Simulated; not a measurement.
# GdO (zincblende): how the settings move a single-point run

Question: which choices in the input matter for GdO (zincblende)?

Computed with an electronic-structure code (reference: DFT r2SCAN, scalar-relativistic, plane waves, PAW, unless a step's input says otherwise).

4 further runs of the same task are left out: 3 that didn't finish, 1 set aside as unsound or not needed.

## Step 1: The starting structure

It takes space group F-43m (No. 216, cubic). The conventional cell has a = 5.360 Å, b = 5.360 Å, c = 5.360 Å, α = 90.00°, β = 90.00°, γ = 90.00°. Around Gd (site symmetry -43m) lie 4 O at 2.32 Å. Around O (site symmetry -43m) lie 4 Gd at 2.32 Å.

Coordinates:

```cif
data_structure
_symmetry_space_group_name_H-M 'F-43m'
_symmetry_Int_Tables_number 216
_cell_length_a 5.3598
_cell_length_b 5.3598
_cell_length_c 5.3598
_cell_angle_alpha 90.000
_cell_angle_beta 90.000
_cell_angle_gamma 90.000
_cell_volume 153.98
loop_
_atom_site_label
_atom_site_type_symbol
_atom_site_symmetry_multiplicity
_atom_site_Wyckoff_symbol
_atom_site_fract_x
_atom_site_fract_y
_atom_site_fract_z
_atom_site_occupancy
Gd1 Gd 4 a 0.00000 0.00000 0.00000 1
O1 O 4 d 0.25000 0.25000 0.75000 1
```

## Step 2: The reference run

Contents of input.yaml:

```yaml
crystal:
  lattice:
    - [0.0, 2.6799170671, 2.6799170671]
    - [2.6799170671, 0.0, 2.6799170671]
    - [2.6799170671, 2.6799170671, 0.0]
  atoms:
    - { symbol: Gd, position: [0.0, 0.0, 0.0], spin: 7.72 }
    - { symbol: O, position: [0.25, 0.25, 0.25] }
basis:
  ecutwfc: 500
  ecutrho_ratio: 4
kpoints:
  mp_grid: { grid: [12, 12, 12] }
hamiltonian:
  xc: r2scan
scf:
  occupations: { method: gaussian, width: 0.05 }
output:
  forces: true
  stress: true
  eigenvalues: true
  populations: true
magnetization:
  spin_polarized: true
```

Run with:

```
$ dft run input.yaml --threads 2 --pin off --max-ram 3072MiB --backend cpu --events-out ev --progress --plain --runs-dir out
```

Excerpt of the output:

```text
[...]
Basis set: ecut = 500 eV, 941 PW (Γ), exchange–correlation on 120×120×120 points (64 copies of the dense FFT grid, shifted against one another)
[...]
Magnetic group: BNS 216.74 (UNI 1576), of the structure as read, at distance tolerance 3.4e-5 Å
k-points: 72 of 1728 (time reversal used)
[...]
SCF iter   1: F=—  HF=-9917.818019 eV  |F-HF|=—  |Δ(HF+E_count)|=         —  Δρ=5.28e-2 (↑5.28e-2 ↓3.66e-2)  dr2=2.14e0  dr2_τ=3.13e-2  dr2_m=1.74e-1  M=7.112 μB ∫|m|=7.253 μB  β_m=1.00  ethr=3.10e-3  ⟨swp⟩=5.2  Hψ=11398  notcnv=0
[...]
preconditioner: auto → Kerker (q_TF=auto, 2.522 Å⁻¹)  [metal: Δε(μ)=0.005 eV  Ē_g=13.893 eV  σ=0.050 eV  W_gap=0.05  n_scr=14 (ndim 8)  ℏωp=28.1 eV  f_vac=0.000  D(μ)=4.06/eV (n_scr^D=58)]
[...]
SCF iter   2: F=—  HF=-9917.564339 eV  |F-HF|=—  |Δ(HF+E_count)|=   2.54e-1  Δρ=1.99e-2 (↑1.99e-2 ↓1.89e-2)  dr2=4.67e-1  dr2_τ=9.59e-3  dr2_m=1.05e-2  M=7.271 μB ∫|m|=7.369 μB  β_m=1.00  ethr=3.10e-3  ⟨swp⟩=2.8  Hψ=6413  notcnv=0  defer=194  κ⁻¹=1.0e0(r=1)
[...]
SCF iter  16: F=—  HF=-9918.003015 eV  |F-HF|=—  |Δ(HF+E_count)|=   2.83e-6  Δρ=5.44e-6 (↑5.44e-6 ↓4.01e-6)  dr2=2.12e-8  dr2_τ=3.89e-10  dr2_m=7.09e-10  M=7.932 μB ∫|m|=7.933 μB  β_m=1.00  ethr=7.72e-10  ⟨swp⟩=2.0  Hψ=4615  notcnv=0  defer=164  κ⁻¹=5.3e-6(r=8
SCF iter  17: F=-9918.003015 eV  HF=-9918.003015 eV  |F-HF|=1.25e-8  |Δ(HF+E_count)|=   1.10e-8  Δρ=1.75e-6 (↑1.75e-6 ↓1.67e-6)  dr2=1.83e-9  dr2_τ=8.44e-11  dr2_m=7.14e-11  M=7.932 μB ∫|m|=7.933 μB  ethr=8.84e-11  ⟨swp⟩=5.8  Hψ=11194  notcnv=0
[...]
SCF converged after 17 iterations
Magnetization: 7.9317 μB (15.9659 up, 8.0341 down)
[...]
Free energy (F): -9918.003015 eV
[...]
E sigma→0 (E₀):  -9918.002430 eV
[...]
Fermi energy:    12.683937 eV
[...]
  P = ⅓ Tr σ = -0.0015 GPa (-0.015 kbar)
[...]
```

It took 8.6 s on 2 threads of AMD EPYC 9R45 (Zen 5), shared host; peak memory 0.63 GiB.

## Step 3: Changed: dispersion d3bjatm

Changes to input.yaml since step 2:

```diff
@@ -6,3 +6,3 @@
   atoms:
-    - { symbol: Gd, position: [0.0, 0.0, 0.0], spin: 7.72 }
+    - { symbol: Gd, position: [0.0, 0.0, 0.0], spin: 7.0 }
     - { symbol: O, position: [0.25, 0.25, 0.25] }
@@ -15,2 +15,3 @@
   xc: r2scan
+  dispersion: d3bjatm
 scf:
@@ -20,4 +21,2 @@
   stress: true
-  eigenvalues: true
-  populations: true
 magnetization:
```

Run with:

```
$ dft run input.yaml --threads 2 --pin off --max-ram 3072MiB --backend cpu --events-out ev --progress --plain --runs-dir out
```

Standard output:

```text
Warning: RAYON_NUM_THREADS=2 ignored (pool sized by the plan → 2); use --threads N
Engine: dft, x86_64-unknown-linux-gnu
Pseudopotentials: kind: paw
Pseudopotential: Gd, paw, valence charge 18, recommended cutoff 500 eV (meta_gga), Gd.paw
Pseudopotential: O, paw, valence charge 6, recommended cutoff 500 eV (meta_gga), O.paw
Functional definition: r2SCAN
  parameter k0 = 0.174
  parameter k1 = 0.065
  parameter a1 = 4.9479
  exchange = r2scan_x(k0 = k0, k1 = k1, a1 = a1)
  correlation = r2scan_c
Crystal: 2 atoms, lattice volume = 38.494 Å³
Basis set: ecut = 500 eV, 941 PW (Γ), exchange–correlation on 120×120×120 points (64 copies of the dense FFT grid, shifted against one another)
Bands: 20, of which v1, the nominal top of the filled ones, is band 12 counted from 1 (11 counted from 0)
Symmetry: 24 space group operations
Space group: F-43m (ITA 216), of the structure as read, at distance tolerance 3.4e-5 Å
Magnetic group: BNS 216.74 (UNI 1576), of the structure as read, at distance tolerance 3.4e-5 Å
k-points: 72 of 1728 (time reversal used)
Non-local potential: Gd, projectors of the file, l = 0: 3, l = 1: 2, l = 2: 2, l = 3: 3
Non-local potential: O, projectors of the file, l = 0: 2, l = 1: 2, l = 2: 1
PAW form: soft (Blöchl's): semilocal exchange-correlation on the pseudo side does not see the compensation charge
PAW frozen core: Gd, regenerated for the run's functional (the file was generated under x = pbe(κ = 0.804, μ = 0.2195149727645171), c = pbe(β = 0.06672455060314922))
PAW frozen core: O, regenerated for the run's functional (the file was generated under x = pbe(κ = 0.804, μ = 0.2195149727645171), c = pbe(β = 0.06672455060314922))
PAW one-centre angular grid: Gd, 2702 points (default); XC on 224 Gauss nodes
PAW one-centre angular grid: O, 302 points (default); XC on 160 Gauss nodes
Initial density: superposition of atomic densities (chi_scale 0.1, normalization cell, long waves kept (reshape's long-wave potential 0.00 eV rms))
Starting moments: Σ|m| = 7 μB on 1 of 2 sites
Initial wavefunctions: pseudopotential atomic-orbital guess
Functional: x = r2scan, c = r2scan; τ floored in thin density (d = 2e-4 eV/Å³)
SCF iter   1: F=—  HF=-9918.075229 eV  |F-HF|=—  |Δ(HF+E_count)|=         —  Δρ=5.31e-2 (↑5.31e-2 ↓3.59e-2)  dr2=2.18e0  dr2_τ=3.36e-2  dr2_m=1.64e-1  M=7.023 μB ∫|m|=7.146 μB  β_m=1.00  ethr=3.10e-3  ⟨swp⟩=5.2  Hψ=11418  notcnv=0
Mixer restart at iter 1: flushing history
preconditioner: auto → Kerker (q_TF=auto, 2.522 Å⁻¹)  [metal: Δε(μ)=0.002 eV  Ē_g=13.887 eV  σ=0.050 eV  W_gap=0.03  n_scr=14 (ndim 8)  ℏωp=28.1 eV  f_vac=0.000  D(μ)=5.80/eV (n_scr^D=88)]
spin=Collinear: Kerker preconditioning applied to the charge; magnetization (m = ρ↑ − ρ↓) channel mixes plain (no charge-response kernel on spin).
SCF iter   2: F=—  HF=-9917.782956 eV  |F-HF|=—  |Δ(HF+E_count)|=   2.92e-1  Δρ=2.02e-2 (↑2.02e-2 ↓1.84e-2)  dr2=4.71e-1  dr2_τ=9.70e-3  dr2_m=9.72e-3  M=7.211 μB ∫|m|=7.307 μB  β_m=1.00  ethr=3.10e-3  ⟨swp⟩=2.3  Hψ=6142  notcnv=0  defer=197  κ⁻¹=1.0e0(r=1)
SCF iter   3: F=—  HF=-9917.812585 eV  |F-HF|=—  |Δ(HF+E_count)|=   2.96e-2  Δρ=1.24e-2 (↑1.15e-2 ↓1.24e-2)  dr2=1.64e-1  dr2_τ=1.34e-3  dr2_m=4.41e-3  M=7.456 μB ∫|m|=7.505 μB  β_m=1.00  ethr=1.96e-3  ⟨swp⟩=2.3  Hψ=4905  notcnv=0  defer=180  κ⁻¹=3.7e-2(r=2)
SCF iter   4: F=—  HF=-9917.934329 eV  |F-HF|=—  |Δ(HF+E_count)|=   1.22e-1  Δρ=1.07e-2 (↑7.58e-3 ↓1.07e-2)  dr2=8.84e-2  dr2_τ=4.57e-4  dr2_m=3.25e-3  M=7.653 μB ∫|m|=7.663 μB  β_m=1.00  ethr=6.84e-4  ⟨swp⟩=2.0  Hψ=4434  notcnv=0  defer=180  κ⁻¹=9.4e-3(r=3)
SCF iter   5: F=—  HF=-9918.072806 eV  |F-HF|=—  |Δ(HF+E_count)|=   1.38e-1  Δρ=7.99e-3 (↑5.72e-3 ↓7.99e-3)  dr2=5.05e-2  dr2_τ=2.77e-4  dr2_m=1.27e-3  M=7.803 μB ∫|m|=7.805 μB  β_m=1.00  ethr=3.68e-4  ⟨swp⟩=2.5  Hψ=5526  notcnv=0  defer=180  κ⁻¹=2.0e-3(r=4)
SCF iter   6: F=—  HF=-9918.204976 eV  |F-HF|=—  |Δ(HF+E_count)|=   1.32e-1  Δρ=4.18e-3 (↑4.18e-3 ↓4.08e-3)  dr2=1.98e-2  dr2_τ=1.44e-4  dr2_m=1.69e-4  M=7.900 μB ∫|m|=7.901 μB  β_m=1.00  ethr=2.10e-4  ⟨swp⟩=3.0  Hψ=5697  notcnv=0  defer=166  κ⁻¹=7.3e-4(r=5)
SCF iter   7: F=—  HF=-9918.215739 eV  |F-HF|=—  |Δ(HF+E_count)|=   1.08e-2  Δρ=3.34e-3 (↑1.60e-3 ↓3.34e-3)  dr2=3.52e-3  dr2_τ=8.47e-5  dr2_m=1.21e-3  M=7.935 μB ∫|m|=7.937 μB  β_m=1.00  ethr=8.24e-5  ⟨swp⟩=2.0  Hψ=6018  notcnv=0  defer=166  κ⁻¹=1.3e-4(r=6)
SCF iter   8: F=—  HF=-9918.232219 eV  |F-HF|=—  |Δ(HF+E_count)|=   1.65e-2  Δρ=9.25e-4 (↑6.85e-4 ↓9.25e-4)  dr2=1.07e-3  dr2_τ=1.15e-5  dr2_m=1.39e-5  M=7.932 μB ∫|m|=7.933 μB  β_m=1.00  ethr=1.47e-5  ⟨swp⟩=2.0  Hψ=5447  notcnv=0  defer=164  κ⁻¹=1.2e-4(r=7)
SCF iter   9: F=—  HF=-9918.232214 eV  |F-HF|=—  |Δ(HF+E_count)|=   4.87e-6  Δρ=6.59e-4 (↑6.54e-4 ↓6.59e-4)  dr2=4.50e-4  dr2_τ=4.97e-6  dr2_m=6.83e-7  M=7.932 μB ∫|m|=7.933 μB  β_m=1.00  ethr=4.45e-6  ⟨swp⟩=2.7  Hψ=4888  notcnv=0  defer=164  κ⁻¹=4.9e-5(r=8)
SCF iter  10: F=—  HF=-9918.234846 eV  |F-HF|=—  |Δ(HF+E_count)|=   2.63e-3  Δρ=4.55e-4 (↑4.55e-4 ↓3.21e-4)  dr2=1.05e-4  dr2_τ=1.33e-6  dr2_m=1.21e-5  M=7.932 μB ∫|m|=7.933 μB  β_m=1.00  ethr=1.88e-6  ⟨swp⟩=2.0  Hψ=5231  notcnv=0  defer=164  κ⁻¹=7.4e-5(r=8)
SCF iter  11: F=—  HF=-9918.234691 eV  |F-HF|=—  |Δ(HF+E_count)|=   1.55e-4  Δρ=2.70e-4 (↑2.11e-4 ↓2.70e-4)  dr2=3.50e-5  dr2_τ=7.66e-7  dr2_m=3.96e-6  M=7.932 μB ∫|m|=7.933 μB  β_m=1.00  ethr=4.39e-7  ⟨swp⟩=2.0  Hψ=4544  notcnv=0  defer=164  κ⁻¹=6.3e-5(r=8)
SCF iter  12: F=—  HF=-9918.234785 eV  |F-HF|=—  |Δ(HF+E_count)|=   9.43e-5  Δρ=1.13e-4 (↑1.13e-4 ↓8.82e-5)  dr2=5.00e-6  dr2_τ=1.84e-7  dr2_m=6.86e-7  M=7.932 μB ∫|m|=7.933 μB  β_m=1.00  ethr=1.46e-7  ⟨swp⟩=2.0  Hψ=4544  notcnv=0  defer=164  κ⁻¹=3.9e-5(r=8)
SCF iter  13: F=—  HF=-9918.234904 eV  |F-HF|=—  |Δ(HF+E_count)|=   1.19e-4  Δρ=6.98e-5 (↑5.31e-5 ↓6.98e-5)  dr2=3.86e-6  dr2_τ=5.39e-8  dr2_m=1.03e-7  M=7.932 μB ∫|m|=7.933 μB  β_m=1.00  ethr=2.08e-8  ⟨swp⟩=2.0  Hψ=4623  notcnv=0  defer=164  κ⁻¹=3.8e-5(r=8)
SCF iter  14: F=—  HF=-9918.234898 eV  |F-HF|=—  |Δ(HF+E_count)|=   6.19e-6  Δρ=4.90e-5 (↑2.85e-5 ↓4.90e-5)  dr2=9.52e-7  dr2_τ=1.82e-8  dr2_m=1.87e-7  M=7.932 μB ∫|m|=7.933 μB  β_m=1.00  ethr=1.61e-8  ⟨swp⟩=2.0  Hψ=4536  notcnv=0  defer=164  κ⁻¹=1.3e-5(r=8)
SCF iter  15: F=—  HF=-9918.234900 eV  |F-HF|=—  |Δ(HF+E_count)|=   2.02e-6  Δρ=1.95e-5 (↑1.95e-5 ↓1.86e-5)  dr2=2.45e-7  dr2_τ=6.36e-9  dr2_m=1.15e-8  M=7.932 μB ∫|m|=7.933 μB  β_m=1.00  ethr=3.96e-9  ⟨swp⟩=2.0  Hψ=4603  notcnv=0  defer=164  κ⁻¹=7.0e-6(r=8)
SCF iter  16: F=—  HF=-9918.234903 eV  |F-HF|=—  |Δ(HF+E_count)|=   3.19e-6  Δρ=5.71e-6 (↑5.71e-6 ↓3.20e-6)  dr2=1.41e-8  dr2_τ=4.10e-10  dr2_m=2.15e-9  M=7.932 μB ∫|m|=7.933 μB  β_m=1.00  ethr=1.02e-9  ⟨swp⟩=2.0  Hψ=4615  notcnv=0  defer=164  κ⁻¹=7.9e-6(r=8)
SCF iter  17: F=-9918.234903 eV  HF=-9918.234903 eV  |F-HF|=1.56e-8  |Δ(HF+E_count)|=   7.08e-9  Δρ=2.35e-6 (↑1.92e-6 ↓2.35e-6)  dr2=2.59e-9  dr2_τ=7.30e-11  dr2_m=1.20e-10  M=7.932 μB ∫|m|=7.933 μB  ethr=5.89e-11  ⟨swp⟩=1.9  Hψ=8303  notcnv=0
SCF 1 converged in 17 iterations: F = -9918.234903 eV  dr2 = 2.59e-9
this state was not tested for a lower state beside it, because the mixer in use, unlike msr1, does not test its closes by its own steps (another_mixer; see scf.mixing.algorithm and scf.lower_state_search)
SCF converged after 17 iterations
Magnetization: 7.9317 μB (15.9659 up, 8.0341 down)
Absolute magnetization: 7.9332 μB (∫|ρ↑−ρ↓|, with the PAW one-centre terms)
Spin contamination: 0.0119 ħ² per cell (⟨S²⟩ above its minimum at these occupations)
Per-site moments (μB) at R_I (Å): [(7.0189405483236795, 0.9573614573094354), (0.03774949643475429, 0.9573614573094354)]
Free energy (F): -9918.234903 eV
Harris-Foulkes:  -9918.234903 eV  (|F-HF|=1.56e-8)
Internal energy: -9918.233733 eV  (E = F + TS)
E sigma→0 (E₀):  -9918.234318 eV
Entropy (-TS):   -0.001170 eV (-0.585 meV/atom)
Fermi energy:    12.683948 eV
--- Per-component energies (eV) ---
  E_band       = -38.083511
  E_kinetic    = 581.052743
  E_local      = -2454.837552  (includes V_loc(G=0)·N_el)
  E_nonlocal   = 331.329850
  E_hartree    = 1002.367983
  E_xc         = -300.876926
  E_vxc        = -391.297164  (∫ρ·V_xc dr)
  E_paw        = -6627.492536  (= ΣΔE_a)
  E_vpaw       = -131.294979  (= ΣTr[D̂ρ^β])
  E_aug_tail   = 0.001012  (compensation charges beyond the density's cutoff)
  E_vtau       = 22.227937  (kinetic-family band-sum trace: ∫τ·v_τ [+ j·A + Jᵃ·Aᵃ] dr)
  E_ewald      = -2449.853802
  E_disp       = -0.231888  (pairwise vdW)
  E_core_change = 0.307384  (= ΣΔE_core)
  E_smearing   = -0.001170  (= −TS)
  E_closure    = -0.000000  (closes the sum)
  Σ components = -9918.234903   (vs F -9918.234903, Δ=0.00e0)
--- Forces (eV/Å), atoms counted from 1 ---
  atom   1  Gd     0.00000000    -0.00000000    -0.00000000
  atom   2  O     -0.00000000     0.00000000    -0.00000000
  max |Σ_I F_I| component: 1.39e-16 eV/Å
--- Stress (GPa, compression-positive) ---
       -0.859527       0.000000      -0.000000
        0.000000      -0.859527       0.000000
       -0.000000       0.000000      -0.859527
  P = ⅓ Tr σ = -0.8595 GPa (-8.595 kbar)
```

Run time: 6.7 s. Hardware: 2 threads of AMD EPYC 9R45 (Zen 5), shared host; peak memory 0.61 GiB.

The energy moves by -115.9 meV/atom, nearly all of it the dispersion term itself (-115.9 meV/atom); that offset belongs to the model and is no gain or loss of stability; the pressure goes from 0.0 to -0.9 GPa.

(Part 1 of 2 ends here.)
